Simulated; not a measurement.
# TiC2N2: one candidate of a structure search, part 2 of 2

Where does this trial cell of TiC2N2 go when cell and atoms are let free?

DFT PBE, scalar-relativistic, plane waves, PAW. Earlier steps stand in the parts before.

### 4 Final relaxation

The end of the coarse run is made exact in the group found at a tolerance of 0.06 Å and reduced to its primitive cell.

Input file input.yaml:

```yaml
crystal:
  lattice:
    - [7.5711200603, 0.0, 0.0]
    - [0.0, 7.5711200603, 0.0]
    - [0.0, 0.0, 3.1681142888]
  atoms:
    - { symbol: Ti, position: [0.0, 0.0, 0.0], spin: 0.84 }
    - { symbol: Ti, position: [0.5, 0.5, 0.0] }
    - { symbol: C, position: [0.2002277648, 0.7997722352, 0.0] }
    - { symbol: C, position: [0.7997722352, 0.2002277648, 0.0] }
    - { symbol: C, position: [0.2002277648, 0.2002277648, 0.0] }
    - { symbol: C, position: [0.7997722352, 0.7997722352, 0.0] }
    - { symbol: "N", position: [0.3103458583, 0.6896541417, 0.0] }
    - { symbol: "N", position: [0.6896541417, 0.3103458583, 0.0] }
    - { symbol: "N", position: [0.3103458583, 0.3103458583, 0.0] }
    - { symbol: "N", position: [0.6896541417, 0.6896541417, 0.0] }
basis:
  ecutwfc: 420
kpoints:
  mp_grid: { grid: [6, 6, 12] }
hamiltonian:
  xc: pbe
scf:
  occupations: { method: gaussian, width: 0.1 }
output:
  forces: true
  stress: true
  eigenvalues: true
  populations: true
magnetization:
  spin_polarized: true
relax:
  adjacent_minimum: "off"
  f_tol: 0.01
  max_steps: 80
  cell: { stress_tol: 0.05 }
```

The run is started by

```
$ dft run input.yaml --threads 1 --pin off --max-ram 2560MiB --backend cpu --events-out ev --progress --plain --runs-dir out
```

The log of the run:

```text
Warning: RAYON_NUM_THREADS=1 ignored (pool sized by the plan → 1); use --threads N
Engine: dft, x86_64-unknown-linux-gnu
Pseudopotentials: kind: paw
Pseudopotential: Ti, paw, valence charge 12, recommended cutoff 420 eV (normal), Ti.paw
Pseudopotential: C, paw, valence charge 4, recommended cutoff 420 eV (normal), C.paw
Pseudopotential: N, paw, valence charge 5, recommended cutoff 420 eV (normal), N.paw
Functional definition: PBE
  parameter kappa = 0.804
  parameter beta = 0.06672455060314922
  exchange = pbe_x(kappa = kappa, mu = beta*pi^2/3)
  correlation = pbe_c(beta = beta)
Crystal: 10 atoms, lattice volume = 181.602 Å³
Basis set: ecut = 420 eV, 3595 PW (Γ), exchange–correlation on 108×108×48 points (8 copies of the dense FFT grid, shifted against one another)
Bands: 41, of which v1, the nominal top of the filled ones, is band 30 counted from 1 (29 counted from 0)
Symmetry: 16 space group operations
Space group: P4/mmm (ITA 123), of the structure as read, at distance tolerance 5.7e-5 Å
Magnetic group: BNS 123.339 (UNI 999), of the structure as read, at distance tolerance 5.7e-5 Å
k-points: 70 of 432
Non-local potential: Ti, projectors of the file, l = 0: 3, l = 1: 2, l = 2: 3, l = 3: 1
Non-local potential: C, projectors of the file, l = 0: 2, l = 1: 2, l = 2: 1
Non-local potential: N, projectors of the file, l = 0: 2, l = 1: 2, l = 2: 1
PAW form: soft (Blöchl's): semilocal exchange-correlation on the pseudo side does not see the compensation charge
PAW one-centre angular grid: Ti, 590 points (default); XC on 64 Gauss nodes
PAW one-centre angular grid: C, 110 points (default); XC on 64 Gauss nodes
PAW one-centre angular grid: N, 110 points (default); XC on 64 Gauss nodes
Initial density: superposition of atomic densities (chi_scale 0.1, normalization cell, long waves kept (reshape's long-wave potential 0.34 eV rms))
Starting moments: Σ|m| = 0.84 μB on 1 of 10 sites
Initial wavefunctions: pseudopotential atomic-orbital guess
Functional: x = pbe(κ = 0.804, μ = 0.2195149727645171), c = pbe(β = 0.06672455060314922)
SCF iter   1: F=—  HF=-7541.460789 eV  |F-HF|=—  |Δ(HF+E_count)|=         —  Δρ=4.72e-2 (↑4.68e-2 ↓4.72e-2)  dr2=2.33e1  dr2_m=1.80e-2  M=1.030 μB ∫|m|=1.056 μB  β_m=0.30  ethr=3.10e-3  ⟨swp⟩=5.5  Hψ=23837  notcnv=0  defer=8
Mixer restart at iter 1: flushing history
preconditioner: auto → Kerker (q_TF=auto, 2.268 Å⁻¹)  [metal: Δε(μ)=0.010 eV  Ē_g=9.505 eV  σ=0.100 eV  W_gap=0.06  n_scr=30 (ndim 8)  ℏωp=18.3 eV  f_vac=0.144  D(μ)=7.08/eV (n_scr^D=62)]
spin=Collinear: Kerker preconditioning applied to the charge; magnetization (m = ρ↑ − ρ↓) channel mixes plain (no charge-response kernel on spin).
SCF iter   2: F=—  HF=-7540.144761 eV  |F-HF|=—  |Δ(HF+E_count)|=    1.32e0  Δρ=3.28e-2 (↑3.17e-2 ↓3.28e-2)  dr2=1.00e1  dr2_m=7.40e-3  M=0.978 μB ∫|m|=1.021 μB  β_m=0.55  ethr=3.10e-3  ⟨swp⟩=2.5  Hψ=11605  notcnv=0  defer=649
SCF iter   3: F=—  HF=-7537.936667 eV  |F-HF|=—  |Δ(HF+E_count)|=    2.21e0  Δρ=1.68e-2 (↑1.58e-2 ↓1.68e-2)  dr2=6.03e0  dr2_m=5.06e-3  M=1.130 μB ∫|m|=1.156 μB  β_m=0.51  ethr=3.10e-3  ⟨swp⟩=3.0  Hψ=12269  notcnv=0  defer=643
SCF iter   4: F=—  HF=-7537.136664 eV  |F-HF|=—  |Δ(HF+E_count)|=   8.00e-1  Δρ=6.56e-3 (↑6.56e-3 ↓5.28e-3)  dr2=6.08e-1  dr2_m=4.63e-3  M=1.045 μB ∫|m|=1.083 μB  β_m=0.73  ethr=3.10e-3  ⟨swp⟩=2.5  Hψ=10581  notcnv=0  defer=663
SCF iter   5: F=—  HF=-7537.227946 eV  |F-HF|=—  |Δ(HF+E_count)|=   9.13e-2  Δρ=4.95e-3 (↑4.95e-3 ↓4.48e-3)  dr2=4.56e-1  dr2_m=1.91e-3  M=1.041 μB ∫|m|=1.072 μB  β_m=0.81  ethr=1.01e-3  ⟨swp⟩=2.5  Hψ=9658  notcnv=0  defer=673
SCF iter   6: F=—  HF=-7537.226680 eV  |F-HF|=—  |Δ(HF+E_count)|=   1.27e-3  Δρ=3.12e-3 (↑3.12e-3 ↓2.80e-3)  dr2=1.31e-1  dr2_m=5.53e-4  M=1.045 μB ∫|m|=1.071 μB  β_m=0.80  ethr=7.60e-4  ⟨swp⟩=2.2  Hψ=8204  notcnv=0  defer=673
SCF iter   7: F=—  HF=-7537.227982 eV  |F-HF|=—  |Δ(HF+E_count)|=         —  Δρ=2.73e-3 (↑2.73e-3 ↓1.67e-3)  dr2=6.74e-2  dr2_m=1.05e-3  M=1.089 μB ∫|m|=1.109 μB  β_m=0.80  ethr=2.19e-4  ⟨swp⟩=2.2  Hψ=9834  notcnv=0  defer=657
Mixer restart at iter 7: flushing history
SCF iter   8: F=—  HF=-7537.246996 eV  |F-HF|=—  |Δ(HF+E_count)|=   1.90e-2  Δρ=2.99e-3 (↑2.28e-3 ↓2.99e-3)  dr2=8.74e-2  dr2_m=1.42e-3  M=1.132 μB ∫|m|=1.154 μB  β_m=0.63  ethr=1.12e-4  ⟨swp⟩=2.1  Hψ=10595  notcnv=0  defer=655
SCF iter   9: F=—  HF=-7537.245680 eV  |F-HF|=—  |Δ(HF+E_count)|=   1.32e-3  Δρ=1.44e-3 (↑1.44e-3 ↓1.26e-3)  dr2=1.06e-2  dr2_m=1.90e-3  M=1.163 μB ∫|m|=1.184 μB  β_m=0.31  ethr=1.12e-4  ⟨swp⟩=2.0  Hψ=7755  notcnv=0  defer=651
SCF iter  10: F=—  HF=-7537.252040 eV  |F-HF|=—  |Δ(HF+E_count)|=   6.36e-3  Δρ=2.07e-3 (↑1.65e-3 ↓2.07e-3)  dr2=8.51e-3  dr2_m=4.80e-3  M=1.247 μB ∫|m|=1.269 μB  β_m=0.91  ethr=1.76e-5  ⟨swp⟩=1.7  Hψ=6205  notcnv=0  defer=649
SCF iter  11: F=—  HF=-7537.264120 eV  |F-HF|=—  |Δ(HF+E_count)|=   1.21e-2  Δρ=3.09e-3 (↑2.44e-3 ↓3.09e-3)  dr2=2.01e-2  dr2_m=1.05e-2  M=1.363 μB ∫|m|=1.387 μB  β_m=0.49  ethr=1.42e-5  ⟨swp⟩=2.2  Hψ=7266  notcnv=0  defer=647  recentre
SCF iter  12: F=-7537.268334 eV  HF=-7537.263625 eV  |F-HF|=4.71e-3  |Δ(HF+E_count)|=   4.95e-4  Δρ=2.95e-3 (↑2.24e-3 ↓2.95e-3)  dr2=1.03e-2  dr2_m=9.79e-3  M=1.383 μB ∫|m|=1.407 μB  β_m=0.90  ethr=1.42e-5  ⟨swp⟩=1.8  Hψ=6230  notcnv=0  defer=642
SCF iter  13: F=-7537.272676 eV  HF=-7537.273054 eV  |F-HF|=3.78e-4  |Δ(HF+E_count)|=   9.43e-3  Δρ=3.02e-3 (↑2.44e-3 ↓3.02e-3)  dr2=1.12e-2  dr2_m=9.75e-3  M=1.462 μB ∫|m|=1.487 μB  β_m=0.70  ethr=1.42e-5  ⟨swp⟩=2.0  Hψ=7510  notcnv=0  defer=642
SCF iter  14: F=-7537.276963 eV  HF=-7537.277842 eV  |F-HF|=8.80e-4  |Δ(HF+E_count)|=   4.79e-3  Δρ=2.29e-3 (↑1.99e-3 ↓2.29e-3)  dr2=6.79e-3  dr2_m=5.84e-3  M=1.521 μB ∫|m|=1.548 μB  β_m=0.99  ethr=1.42e-5  ⟨swp⟩=2.0  Hψ=6234  notcnv=0  defer=643
SCF iter  15: F=-7537.279488 eV  HF=-7537.279158 eV  |F-HF|=3.30e-4  |Δ(HF+E_count)|=   1.32e-3  Δρ=1.72e-3 (↑1.34e-3 ↓1.72e-3)  dr2=2.97e-3  dr2_m=3.19e-3  M=1.550 μB ∫|m|=1.581 μB  β_m=0.99  ethr=1.13e-5  ⟨swp⟩=1.7  Hψ=6096  notcnv=0  defer=634
SCF iter  16: F=-7537.279267 eV  HF=-7537.279645 eV  |F-HF|=3.77e-4  |Δ(HF+E_count)|=   4.87e-4  Δρ=1.48e-3 (↑9.44e-4 ↓1.48e-3)  dr2=2.88e-3  dr2_m=2.13e-3  M=1.570 μB ∫|m|=1.605 μB  β_m=0.94  ethr=4.95e-6  ⟨swp⟩=2.1  Hψ=6767  notcnv=0  defer=634
SCF iter  17: F=-7537.278046 eV  HF=-7537.280910 eV  |F-HF|=2.86e-3  |Δ(HF+E_count)|=   1.27e-3  Δρ=1.11e-3 (↑3.87e-4 ↓1.11e-3)  dr2=4.52e-3  dr2_m=7.04e-4  M=1.605 μB ∫|m|=1.646 μB  β_m=0.77  ethr=4.79e-6  ⟨swp⟩=2.0  Hψ=7563  notcnv=0  defer=634
SCF iter  18: F=-7537.279862 eV  HF=-7537.280874 eV  |F-HF|=1.01e-3  |Δ(HF+E_count)|=   3.63e-5  Δρ=8.93e-4 (↑4.29e-4 ↓8.93e-4)  dr2=1.99e-3  dr2_m=5.86e-4  M=1.598 μB ∫|m|=1.637 μB  β_m=0.88  ethr=4.79e-6  ⟨swp⟩=1.1  Hψ=5761  notcnv=0  defer=634
SCF iter  19: F=-7537.281118 eV  HF=-7537.281157 eV  |F-HF|=3.87e-5  |Δ(HF+E_count)|=   2.83e-4  Δρ=5.44e-4 (↑3.58e-4 ↓5.44e-4)  dr2=3.07e-4  dr2_m=3.04e-4  M=1.608 μB ∫|m|=1.647 μB  β_m=0.80  ethr=3.32e-6  ⟨swp⟩=1.6  Hψ=5851  notcnv=0  defer=634
SCF iter  20: F=-7537.281311 eV  HF=-7537.281328 eV  |F-HF|=1.69e-5  |Δ(HF+E_count)|=   1.71e-4  Δρ=1.30e-4 (↑7.56e-5 ↓1.30e-4)  dr2=3.09e-5  dr2_m=1.57e-5  M=1.625 μB ∫|m|=1.666 μB  β_m=0.97  ethr=5.12e-7  ⟨swp⟩=2.0  Hψ=8997  notcnv=0  defer=634
SCF iter  21: F=-7537.281329 eV  HF=-7537.281335 eV  |F-HF|=5.40e-6  |Δ(HF+E_count)|=   7.01e-6  Δρ=2.20e-5 (↑2.20e-5 ↓9.60e-6)  dr2=5.90e-6  dr2_m=1.44e-7  M=1.629 μB ∫|m|=1.671 μB  β_m=0.99  ethr=5.15e-8  ⟨swp⟩=2.1  Hψ=9067  notcnv=0  defer=632
SCF iter  22: F=-7537.281334 eV  HF=-7537.281334 eV  |F-HF|=7.85e-7  |Δ(HF+E_count)|=   3.56e-7  Δρ=1.24e-5 (↑1.24e-5 ↓4.91e-6)  dr2=9.26e-7  dr2_m=4.86e-8  M=1.629 μB ∫|m|=1.671 μB  β_m=0.93  ethr=9.84e-9  ⟨swp⟩=1.6  Hψ=5955  notcnv=0  defer=632
SCF iter  23: F=-7537.281334 eV  HF=-7537.281334 eV  |F-HF|=4.90e-8  |Δ(HF+E_count)|=   4.58e-8  Δρ=6.29e-6 (↑6.29e-6 ↓3.04e-6)  dr2=6.59e-8  dr2_m=3.27e-8  M=1.630 μB ∫|m|=1.671 μB  β_m=0.85  ethr=1.54e-9  ⟨swp⟩=2.0  Hψ=8877  notcnv=0  defer=632
SCF iter  24: F=-7537.281334 eV  HF=-7537.281334 eV  |F-HF|=6.31e-9  |Δ(HF+E_count)|=   5.06e-9  Δρ=1.47e-6 (↑1.47e-6 ↓1.22e-6)  dr2=1.11e-8  dr2_m=1.66e-9  M=1.630 μB ∫|m|=1.672 μB  β_m=0.93  ethr=1.10e-10  ⟨swp⟩=2.0  Hψ=8720  notcnv=0  defer=632
SCF iter  25: F=-7537.281334 eV  HF=-7537.281334 eV  |F-HF|=5.71e-8  |Δ(HF+E_count)|=   4.85e-9  Δρ=2.50e-6 (↑2.50e-6 ↓7.93e-7)  dr2=5.95e-8  dr2_m=1.55e-9  M=1.630 μB ∫|m|=1.672 μB  β_m=0.96  ethr=1.85e-11  ⟨swp⟩=9.9  Hψ=26057  notcnv=0
SCF iter  26: F=-7537.281334 eV  HF=-7537.281334 eV  |F-HF|=6.52e-9  |Δ(HF+E_count)|=   2.38e-9  Δρ=9.27e-7 (↑9.27e-7 ↓3.69e-7)  dr2=6.98e-9  dr2_m=1.66e-10  M=1.630 μB ∫|m|=1.672 μB  ethr=1.85e-11  ⟨swp⟩=2.9  Hψ=11475  notcnv=0
at 5 of the mixer's solves, the last at iteration 16, it left a direction of its history that read negative out of its fit and stepped the other way along it
SCF 1 converged in 26 iterations: F = -7537.281334 eV  dr2 = 6.98e-9
relax step   1: F+E_penalty+E_count = -7537.28133441 eV  Δ(F+E_penalty+E_count) = +0.000e0 eV  max|allowed force component| = 9.545e-2 eV/Å  Δτ_max = 0.0000 Å  P = -0.133 GPa  Ω = 181.602 Å³  (26 SCF iters, dr2 threshold 1.00e-7 eV, accepted)
[... 19 lines left out ...]
relax step   2: F+E_penalty+E_count = -7537.28309089 eV  Δ(F+E_penalty+E_count) = -1.756e-3 eV  max|allowed force component| = 3.054e-2 eV/Å  Δτ_max = 0.0012 Å  P = -0.043 GPa  Ω = 181.165 Å³  energy of the carried Pulay correction = +8.605e-4 eV  (9 SCF iters, dr2 threshold 5.69e-7 eV, accepted)
[... 14 lines left out ...]
relax step   3: F+E_penalty+E_count = -7537.28347502 eV  Δ(F+E_penalty+E_count) = -3.841e-4 eV  max|allowed force component| = 1.050e-3 eV/Å  Δτ_max = 0.0008 Å  P = +0.001 GPa  Ω = 181.022 Å³  energy of the carried Pulay correction = +1.142e-3 eV  (10 SCF iters, dr2 threshold 5.83e-8 eV, accepted)
[... 12 lines left out ...]
relax step   4: F+E_penalty+E_count = -7537.28240658 eV  Δ(F+E_penalty+E_count) = +1.068e-3 eV  max|allowed force component| = 1.120e-3 eV/Å  Δτ_max = 0.0000 Å  P = -0.009 GPa  Ω = 181.022 Å³  stress off target by 1.38e-2 GPa  SCF on the basis re-selected at this cell (its energy is not comparable with the rows above)  (8 SCF iters)
basis re-selected at this cell: Δ(F+E_penalty+E_count) = +1.068e-3 eV, ΔP = -0.010 GPa vs the last step (what re-selecting the basis moved, of the pressure what is left beyond the Pulay correction that the steps carried, after the strain that the cell walked since its last selection, with what the two solves' SCF thresholds leave and, on support functions, any second-order correction that the steps lacked; it is no measure of the basis error at this ecutwfc). This SCF's stress stands 1.38e-2 GPa from its target on what of the cell is left free (relax.cell.stress_tol is 5.00e-2 GPa) and its largest allowed force component is 1.12e-3 eV/Å (relax.f_tol is 1.00e-2 eV/Å): within both
SCF converged after 8 iterations
Magnetization: 1.6041 μB (30.8021 up, 29.1979 down)
Absolute magnetization: 1.6462 μB (∫|ρ↑−ρ↓|, with the PAW one-centre terms)
Spin contamination: 0.0406 ħ² per cell (⟨S²⟩ above its minimum at these occupations)
Per-site moments (μB) at R_I (Å): [(0.6887782771434667, 0.8828136767186001), (0.03994715305586729, 0.8356286445834612), (-0.00147291995129454, 0.48677166536521416), (-0.0014729199512944849, 0.48677166536521416), (-0.0014729199512944844, 0.48677166536521377), (-0.0014729199512945473, 0.48677166536521443), (0.010666654743924718, 0.48677166536521416), (0.0106666547439247, 0.48677166536521416), (0.010666654743924676, 0.48677166536521377), (0.010666654743924699, 0.48677166536521443)]
Free energy (F): -7537.282407 eV
Harris-Foulkes:  -7537.282407 eV  (|F-HF|=7.09e-11)
Internal energy: -7537.256639 eV  (E = F + TS)
E sigma→0 (E₀):  -7537.269523 eV
Entropy (-TS):   -0.025767 eV (-2.577 meV/atom)
Fermi energy:    2.712328 eV
--- Per-component energies (eV) ---
  E_band       = -777.687053
  E_kinetic    = 1395.186257
  E_local      = -5364.010348  (includes V_loc(G=0)·N_el)
  E_nonlocal   = 315.660314
  E_hartree    = 2041.994771
  E_xc         = -613.082287
  E_vxc        = -767.067354  (∫ρ·V_xc dr)
  E_paw        = -2999.344513  (= ΣΔE_a)
  E_vpaw       = -441.446087  (= ΣTr[D̂ρ^β])
  E_aug_tail   = 0.000686  (compensation charges beyond the density's cutoff)
  E_ewald      = -2313.661518
  E_smearing   = -0.025767  (= −TS)
  E_closure    = -0.000000  (closes the sum)
  Σ components = -7537.282407   (vs F -7537.282407, Δ=0.00e0)
--- Forces (eV/Å), atoms counted from 1 ---
  atom   1  Ti    -0.00000000     0.00000000     0.00000000
  atom   2  Ti    -0.00000000    -0.00000000     0.00000000
  atom   3  C     -0.00111980     0.00111980     0.00000000
  atom   4  C      0.00111980    -0.00111980     0.00000000
  atom   5  C     -0.00111980    -0.00111980     0.00000000
  atom   6  C      0.00111980     0.00111980     0.00000000
  atom   7  N      0.00013963    -0.00013963     0.00000000
  atom   8  N     -0.00013963     0.00013963     0.00000000
  atom   9  N      0.00013963     0.00013963     0.00000000
  atom  10  N     -0.00013963    -0.00013963     0.00000000
  max |Σ_I F_I| component: 1.04e-17 eV/Å
--- Stress (GPa, compression-positive) ---
       -0.013804       0.000000       0.000000
        0.000000      -0.013804       0.000000
        0.000000       0.000000       0.001851
  P = ⅓ Tr σ = -0.0086 GPa (-0.086 kbar)
--- Band table (eV; the first three rows and the last of 140) ---
  k-point 0 ↑: bands = ["-54.8595", "-54.8064", "-31.1914", "-31.1914", "-31.1419", "-30.9937", "-30.9937", "-30.9027", "-15.4755", "-15.3035", "-15.3035", "-15.2857", "-6.0739", "-5.0017", "-4.5083", "-4.5083", "-3.5111", "-2.6065", "-2.1947", "-1.5258", "-1.5258", "-1.2929", "-1.2929", "-0.7770", "-0.6956", "-0.6956", "-0.6241", "-0.3668", "1.2143", "1.7305", "1.8614", "3.5735", "3.5735", "4.2426", "4.4952", "4.4952", "6.3923", "6.4606", "6.4606", "7.2422", "7.5048"]
[... 3 lines left out ...]
--- Relaxed structure (3 steps of the walk, 3 accepted, 1 SCFs on fresh bases) ---
  F+E_penalty+E_count = -7537.28240658 eV   max|allowed force component| = 1.120e-3 eV/Å   (the final SCF, on the basis selected at the relaxed cell)
  cell:  # Å, volume = 181.0223 Å³
    - [7.560347946375037, 0.0, 0.0]
    - [9.65587239170018e-35, 7.560347946375037, 0.0]
    - [0.0, 0.0, 3.1670038248336523]
  atoms:
    - { symbol: Ti, position: [-4.296070451335072e-21, -1.4320234837783615e-21, 0.0] }
    - { symbol: Ti, position: [0.5, 0.5, 0.0] }
    - { symbol: C, position: [0.20016508195034402, 0.799834918049656, 0.0] }
    - { symbol: C, position: [0.799834918049656, 0.20016508195034402, 0.0] }
    - { symbol: C, position: [0.20016508195034402, 0.20016508195034402, 0.0] }
    - { symbol: C, position: [0.799834918049656, 0.799834918049656, 0.0] }
    - { symbol: N, position: [0.31053343357250757, 0.6894665664274924, 0.0] }
    - { symbol: N, position: [0.6894665664274924, 0.31053343357250757, 0.0] }
    - { symbol: N, position: [0.31053343357250757, 0.31053343357250757, 0.0] }
    - { symbol: N, position: [0.6894665664274924, 0.6894665664274924, 0.0] }
--- Löwdin populations: 10 sites ---
  site symbol       q [e]    m [muB]
     0     Ti     11.0973     1.2592
     1     Ti     11.0211     0.0933
     2      C      4.1022     0.0137
     3      C      4.1022     0.0137
     4      C      4.1022     0.0137
     5      C      4.1022     0.0137
     6      N      5.2456     0.0382
     7      N      5.2456     0.0382
     8      N      5.2456     0.0382
     9      N      5.2456     0.0382
  spilling = 0.008172 (of n_electrons = 60.000000)
```

Wall time 2 min (1 thread of AMD EPYC 9R45 (Zen 5), shared host); peak memory 1 GiB.

The steps of the relaxation:

| step | E - E(step 1) (eV/cell) | largest force component (eV/Å) | pressure (GPa) | volume (Å³) |
| --- | --- | --- | --- | --- |
| 1 | 0.0000 | 0.0954 | -0.13 | 181.60 |
| 2 | -0.0018 | 0.0305 | -0.04 | 181.17 |
| 3 | -0.0021 | 0.0010 | 0.00 | 181.02 |
| 4 | -0.0011 | 0.0011 | -0.01 | 181.02 |

Step 1 is the start. Step 4 repeats the geometry before it on a plane-wave basis chosen anew for that cell, so its energy need not be comparable with the rows above.

|  | before | after | change |
| --- | --- | --- | --- |
| a (Å) | 7.571 | 7.560 | -0.1 % |
| b (Å) | 7.571 | 7.560 | -0.1 % |
| c (Å) | 3.168 | 3.167 | 0.0 % |
| volume (Å³/atom) | 18.16 | 18.10 | -0.3 % |
| shortest distance (Å) | 1.179 | 1.180 | +0.1 % |
| space group (0.01 Å) | P4/mmm | P4/mmm | same |

The run keeps the 16 symmetry operations of the start, so it could not have lowered the symmetry.

By site:

```
atom  moment in the atom's sphere (μB)  Löwdin electrons
 Ti1                              0.69             11.10
 Ti2                              0.04             11.02
  C3                              0.00              4.10
  C4                              0.00              4.10
  C5                              0.00              4.10
  C6                              0.00              4.10
  N7                              0.01              5.25
  N8                              0.01              5.25
  N9                              0.01              5.25
 N10                              0.01              5.25
```

The Löwdin counts miss 0.49 of the 60 electrons, which the atomic orbitals do not span, so they are no charges.

### 5 Summary of results

The summary covers parts 1 to 2. Changes of volume or cell count from the first structure of part 1.

```
                                                              quantity                                                                      value
                                symmetry at the end (tolerance 0.05 Å)                                               space group P4/mmm (No. 123)
                                                     conventional cell  a = 7.560 Å, b = 7.560 Å, c = 3.167 Å, α = 90.00°, β = 90.00°, γ = 90.00°
                                                                volume                                                              18.10 Å³/atom
energy over the elements (uncorrected; H, N, O, F and Cl as molecules)                                                              +0.19 eV/atom
                                                       gap on the mesh                                                               none (metal)
                                                          total moment                                                               1.60 μB/cell
```

The space group P4/mmm (No. 123) is kept, and the volume per atom shrinks by 1.9 % from the first guess. With a positive formation energy it can't be a ground state. No finished test with a distortion of lower symmetry is shown, so the end may be a saddle point. Other magnetic orders were not searched.
